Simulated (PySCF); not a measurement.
# C8H8GeO+ (doublet): open-shell or spin-flip excitations

Aim: compute the open-shell or spin-flip excitations of C8H8GeO+ (doublet) (`C#C/C=[C](/[GeH3])C#CCC=O`).

Programs: PySCF 2.14.0, with routines of our own; each step states its level. All values are computed. Atoms count from 0.

## (1) The starting structure

18 atoms, charge 1, multiplicity 2; geometry from: GFN2-xTB.

## (2) Open-shell or spin-flip excitations: unrestricted TDDFT B3LYP/def2-SVP

The job: settings as JSON, then the geometry in Å.

```
{"job": {"kind": "uabs", "xc": "B3LYP", "basis": "def2-SVP", "nstates": 10, "tda": false}, "charge": 1, "multiplicity": 2}
C     -0.859263     2.956566     0.801838
C     -1.434809     1.949723     0.448380
C     -2.069558     0.783544     0.057721
C     -1.391692    -0.392428    -0.186878
Ge    -2.451681    -2.076337    -0.377855
C     -0.019596    -0.421590    -0.272651
C      1.188693    -0.519712    -0.419887
C      2.610591    -0.481434    -0.452265
C      3.183634     0.558720     0.526190
O      2.585001     1.456771     1.014284
H     -0.370738     3.842986     1.093291
H     -3.154299     0.798345     0.013880
H     -3.218889    -2.256435     0.886376
H     -3.371548    -1.774178    -1.516122
H     -1.497299    -3.183906    -0.650321
H      2.956467    -0.145192    -1.438411
H      3.050799    -1.462456    -0.253494
H      4.255428     0.373331     0.714267
```

Level: unrestricted TDDFT B3LYP/def2-SVP, vertical, gas phase, core orbitals frozen in the response.

The run is started by

```console
OMP_NUM_THREADS=1 python excited_run.py task.json out
```

One launch serves the whole session: the jobs run in the order shown.

The program printed:

```text
coarse grid: 73816 points
cycle   1  E = -2460.7642275422  dE =  1.206e+00  |g| = 6.406e-01  |ddm| = 3.718e+00
cycle   2  E = -2458.7156636988  dE =  2.049e+00  |g| = 1.796e+00  |ddm| = 2.205e+00
cycle   3  E = -2460.8361503224  dE = -2.120e+00  |g| = 4.000e-01  |ddm| = 2.070e+00
cycle   4  E = -2460.9088715235  dE = -7.272e-02  |g| = 1.722e-01  |ddm| = 5.030e-01
cycle   5  E = -2460.9039956717  dE =  4.876e-03  |g| = 1.883e-01  |ddm| = 3.420e-01
cycle   6  E = -2460.9236826171  dE = -1.969e-02  |g| = 2.977e-02  |ddm| = 1.957e-01
cycle   7  E = -2460.9241121851  dE = -4.296e-04  |g| = 1.420e-02  |ddm| = 4.571e-02
cycle   8  E = -2460.9242173902  dE = -1.052e-04  |g| = 6.130e-03  |ddm| = 2.098e-02
cycle   9  E = -2460.9242369882  dE = -1.960e-05  |g| = 3.521e-03  |ddm| = 1.077e-02
cycle  10  E = -2460.9242456203  dE = -8.632e-06  |g| = 1.728e-03  |ddm| = 6.325e-03
final grid: 156888 points
cycle  11  E = -2460.9242239736  dE =  2.281e-06  |g| = 3.361e-03  |ddm| = 8.034e-03
cycle  12  E = -2460.9241936670  dE =  3.031e-05  |g| = 8.505e-03  |ddm| = 1.349e-02
cycle  13  E = -2460.9242304546  dE = -3.679e-05  |g| = 6.427e-04  |ddm| = 9.105e-03
cycle  14  E = -2460.9242306980  dE = -2.434e-07  |g| = 2.859e-04  |ddm| = 9.471e-04
cycle  15  E = -2460.9242308042  dE = -1.062e-07  |g| = 2.717e-04  |ddm| = 8.052e-04
cycle  16  E = -2460.9242308973  dE = -9.313e-08  |g| = 6.933e-05  |ddm| = 9.253e-04
cycle  17  E = -2460.9242309021  dE = -4.788e-09  |g| = 2.985e-05  |ddm| = 1.593e-04
cycle  18  E = -2460.9242309035  dE = -1.417e-09  |g| = 2.331e-05  |ddm| = 8.830e-05
cycle  19  E = -2460.9242309042  dE = -6.980e-10  |g| = 1.219e-05  |ddm| = 8.745e-05
converged SCF energy = -2460.9242309042

Static polarisability (au): isotropic 146.538, principal 63.827 151.535 224.253

<S^2> of the reference = 0.7638 (exact 0.7500)

Excitations
state   eV       nm        f      <S^2>   main configurations
  1   0.9038   1371.8   0.01389   0.787   Hb->Lb 0.75, H-1b->Lb 0.23
  2   1.2376   1001.8   0.01906   0.796   H-1b->Lb 0.75, Hb->Lb 0.23
  3   1.6033    773.3   0.00190   0.781   H-2b->Lb 0.96
  4   2.3304    532.0   0.01694   0.780   H-3b->Lb 0.81, H-1a->La 0.09
  5   2.9878    415.0   0.04363   0.801   H-4b->Lb 0.89
  6   3.1128    398.3   0.00160   0.776   H-5b->Lb 0.97
  7   3.2900    376.9   0.07143   1.207   Ha->La 0.80, H-2a->La 0.09
  8   3.4809    356.2   0.08647   1.808   H-1a->La 0.44, Hb->L+1b 0.18, H-2a->La 0.17, H-6b->Lb 0.09
  9   3.5316    351.1   0.01130   0.989   H-6b->Lb 0.81
 10   3.7322    332.2   0.00483   2.132   H-2a->La 0.65, H-1a->La 0.09
```

It took 1.8 min on 1 thread of AMD EPYC 7R43, shared host; peak memory 0.81 GiB.

Key values:

```
quantity  value
    ⟨S²⟩  0.764
```

Löwdin spin populations:

C0 0.30; C1 -0.02; C2 0.23; C3 0.12; Ge4 0.00; C5 0.04; C6 0.23; C7 0.01; C8 0.01; O9 0.04; H10 0.00; H11 0.00; H12 0.01; H13 0.01; H14 0.00; H15 0.02; H16 0.00; H17 0.01

## (3) Open-shell or spin-flip excitations: unrestricted TDDFT B3LYP/def2-SVP in water

Settings changed since step 2:

```diff
@@ -1,2 +1,2 @@
-{"job": {"kind": "uabs", "xc": "B3LYP", "basis": "def2-SVP", "nstates": 10, "tda": false}, "charge": 1, "multiplicity": 2}
+{"job": {"kind": "uabs", "xc": "B3LYP", "basis": "def2-SVP", "nstates": 10, "tda": false, "solvent": "water", "pol": false}, "charge": 1, "multiplicity": 2}
 C     -0.859263     2.956566     0.801838
```

Method: unrestricted TDDFT B3LYP/def2-SVP, vertical, IEF-PCM water (non-equilibrium linear response), core orbitals frozen in the response.

The program printed:

```text
coarse grid: 73816 points
cycle   1  E = -2460.8614810444  dE =  1.109e+00  |g| = 6.154e-01  |ddm| = 3.719e+00
cycle   2  E = -2460.0561940203  dE =  8.053e-01  |g| = 1.413e+00  |ddm| = 2.175e+00
cycle   3  E = -2460.9692527005  dE = -9.131e-01  |g| = 2.745e-01  |ddm| = 1.992e+00
cycle   4  E = -2460.9998430065  dE = -3.059e-02  |g| = 6.625e-02  |ddm| = 3.371e-01
cycle   5  E = -2461.0011339345  dE = -1.291e-03  |g| = 3.879e-02  |ddm| = 1.120e-01
cycle   6  E = -2461.0017680557  dE = -6.341e-04  |g| = 1.561e-02  |ddm| = 4.692e-02
cycle   7  E = -2461.0018836068  dE = -1.156e-04  |g| = 6.869e-03  |ddm| = 2.029e-02
cycle   8  E = -2461.0019206956  dE = -3.709e-05  |g| = 2.952e-03  |ddm| = 1.045e-02
cycle   9  E = -2461.0019320806  dE = -1.139e-05  |g| = 1.567e-03  |ddm| = 7.845e-03
cycle  10  E = -2461.0019353793  dE = -3.299e-06  |g| = 9.822e-04  |ddm| = 4.408e-03
final grid: 156888 points
cycle  11  E = -2461.0019156373  dE =  3.719e-07  |g| = 1.699e-03  |ddm| = 3.122e-03
cycle  12  E = -2461.0019111449  dE =  4.492e-06  |g| = 3.450e-03  |ddm| = 4.476e-03
cycle  13  E = -2461.0019174042  dE = -6.259e-06  |g| = 2.299e-04  |ddm| = 2.916e-03
cycle  14  E = -2461.0019174657  dE = -6.150e-08  |g| = 1.507e-04  |ddm| = 4.575e-04
cycle  15  E = -2461.0019175250  dE = -5.925e-08  |g| = 1.567e-04  |ddm| = 7.159e-04
cycle  16  E = -2461.0019175465  dE = -2.151e-08  |g| = 2.562e-05  |ddm| = 3.680e-04
cycle  17  E = -2461.0019175469  dE = -4.256e-10  |g| = 1.299e-05  |ddm| = 4.839e-05
converged SCF energy = -2461.0019175469

<S^2> of the reference = 0.7640 (exact 0.7500)

Excitations
state   eV       nm        f      <S^2>   main configurations
  1   0.9591   1292.7   0.00780   0.791   Hb->Lb 0.64, H-1b->Lb 0.34
  2   1.3385    926.3   0.02804   0.790   H-1b->Lb 0.63, Hb->Lb 0.34
  3   1.7087    725.6   0.00244   0.782   H-2b->Lb 0.96
  4   2.3336    531.3   0.02550   0.777   H-3b->Lb 0.84
  5   3.1137    398.2   0.05615   0.812   H-4b->Lb 0.89
  6   3.2936    376.4   0.00191   0.777   H-5b->Lb 0.94
  7   3.3346    371.8   0.14311   1.056   Ha->La 0.79
  8   3.5166    352.6   0.09159   1.822   H-1a->La 0.54, H-2a->La 0.24
  9   3.5943    344.9   0.01121   0.929   H-6b->Lb 0.81
 10   3.8377    323.1   0.01461   2.078   H-2a->La 0.56, H-1a->La 0.16
```

It took 87 s on 1 thread of AMD EPYC 7R43, shared host; peak memory 1 GiB.

Key values:

```
quantity  value
    ⟨S²⟩  0.764
```

## (4) Summary of results

```
                                                                                                  quantity                        value
         lowest and brightest state of nearly pure spin, of 10 (step 2, unrestricted TDDFT B3LYP/def2-SVP)  0.90 eV; 2.99 eV, f = 0.044
lowest and brightest state of nearly pure spin, of 10 (step 3, unrestricted TDDFT B3LYP/def2-SVP in water)  0.96 eV; 3.11 eV, f = 0.056
```

What this shows: States whose ⟨S²⟩ lies well above the reference's are mixtures of spin states, an artefact of the unrestricted response, and are left out of the summary. The lowest state of nearly pure spin runs from 0.90 to 0.96 eV over the runs.
